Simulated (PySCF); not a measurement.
**PBE0/STO-6G run of SnTe (SMILES [Sn][Te])**

What is the vertical singlet–triplet gap of SnTe at PBE0/STO-6G? The job is set up through a Python script.

The calculation is run with PySCF 2.14.0.

8 further runs of the same task are left out: 8 set aside as unsound or not needed.

**1. The structure to begin with**

The species is SnTe (2 atoms), meant as a singlet with charge 0. SMILES: `[Sn][Te]`. Geometry: relaxed at PBE0-D4/def2-TZVP.

Bond lengths: Sn1–Te2 2.518 Å.

**2. The energy at PBE0/STO-6G**

The input, input.py:

```python
from pyscf import gto, dft

mol = gto.M(
    atom='Sn 0.000000 0.000000 0.009440; Te -0.000000 -0.000000 2.527330',
    basis='sto-6g',
    max_memory=1860,
    verbose=3,
)

mf = dft.RKS(mol, xc='pbe0')
mf.grids.level = 5
mf.conv_tol = 1e-10
mf.kernel()
if not mf.converged:
    mf = mf.newton().run(mf.mo_coeff, mf.mo_occ)

e_tot = mf.e_tot
print('Final energy', e_tot)
```

Started as:

```bash
OMP_NUM_THREADS=1 python input.py
```

Log:

```text
converged SCF energy = -12578.9097129162
Final energy -12578.90971291621
```

Wall time 10 s (1 thread of Arm Neoverse V1, shared host); peak memory 0.31 GiB.

**3. The triplet at the same level**

The input, mol.xyz:

```xyz
2

Sn     0.000000     0.000000     0.009440
Te     0.000000     0.000000     2.527330
```

The input, input.py:

```python
from pyscf import gto, dft

mol = gto.Mole()
mol.atom = 'mol.xyz'
mol.charge = 0
mol.spin = 2
mol.max_memory = 1860
mol.verbose = 3
mol.basis = 'sto-6g'
mol.build()

calc0 = dft.UKS(mol, xc='pbe0')
calc0.conv_tol = 1e-10
calc0.grids.level = 5
calc0.kernel()
if not calc0.converged:
    calc0 = calc0.newton().run(calc0.mo_coeff, calc0.mo_occ)

energy = calc0.e_tot
print('Final energy', energy)
```

Started as:

```bash
OMP_NUM_THREADS=1 python input.py
```

Log:

```text
WARN: HOMO -0.550419967612974 >= LUMO -0.689464231433195

WARN: HOMO -0.0177282101739586 >= LUMO -0.0798318533959564

WARN: HOMO -0.0541295697750813 >= LUMO -0.0766098482380959

WARN: HOMO -0.0603269345528095 >= LUMO -0.0740009722432522

WARN: HOMO -0.0601085567479882 >= LUMO -0.0724317357696275

WARN: HOMO -0.0604595004058926 >= LUMO -0.0717894991471703

WARN: HOMO -0.0605030050116444 >= LUMO -0.0713696200789146

WARN: HOMO -0.0605133361399433 >= LUMO -0.0713380419615386

WARN: HOMO -0.0605110151840664 >= LUMO -0.0713315723731056

WARN: HOMO -0.0605103559277977 >= LUMO -0.0713313343788655

WARN: HOMO -0.0605103909857174 >= LUMO -0.0713311952842272

WARN: HOMO -0.0605103792978477 >= LUMO -0.07133117408928

converged SCF energy = -12578.8243879111  <S^2> = 2.0435378  2S+1 = 3.0288861
Final energy -12578.824387911123
```

Wall time 15 s (1 thread of Arm Neoverse V1, shared host); peak memory 0.32 GiB.

**4. What came out**

Level: PBE0/STO-6G.

| quantity | value |
| --- | --- |
| singlet: total energy | -12578.90971 Eh |
| singlet: dipole moment | 3.07 D |
| singlet: HOMO energy | -4.03 eV |
| singlet: LUMO energy | 0.36 eV |
| singlet: HOMO–LUMO gap | 4.39 eV |
| triplet: total energy | -12578.82439 Eh |
| triplet: dipole moment | 4.26 D |
| triplet: HOMO energy (highest over α and β) | -1.65 eV |
| triplet: ⟨S²⟩ | 2.044 |
| vertical energy of the triplet above the singlet | 2.322 eV |

What this shows: At this shape the triplet lies 2.32 eV (224 kJ/mol) above the singlet. In a minimal basis such a difference can be off by several eV, whatever the method. Relativity is left out (singlet) although the molecule holds a heavy atom. Relativity is left out (triplet) although the molecule holds a heavy atom.
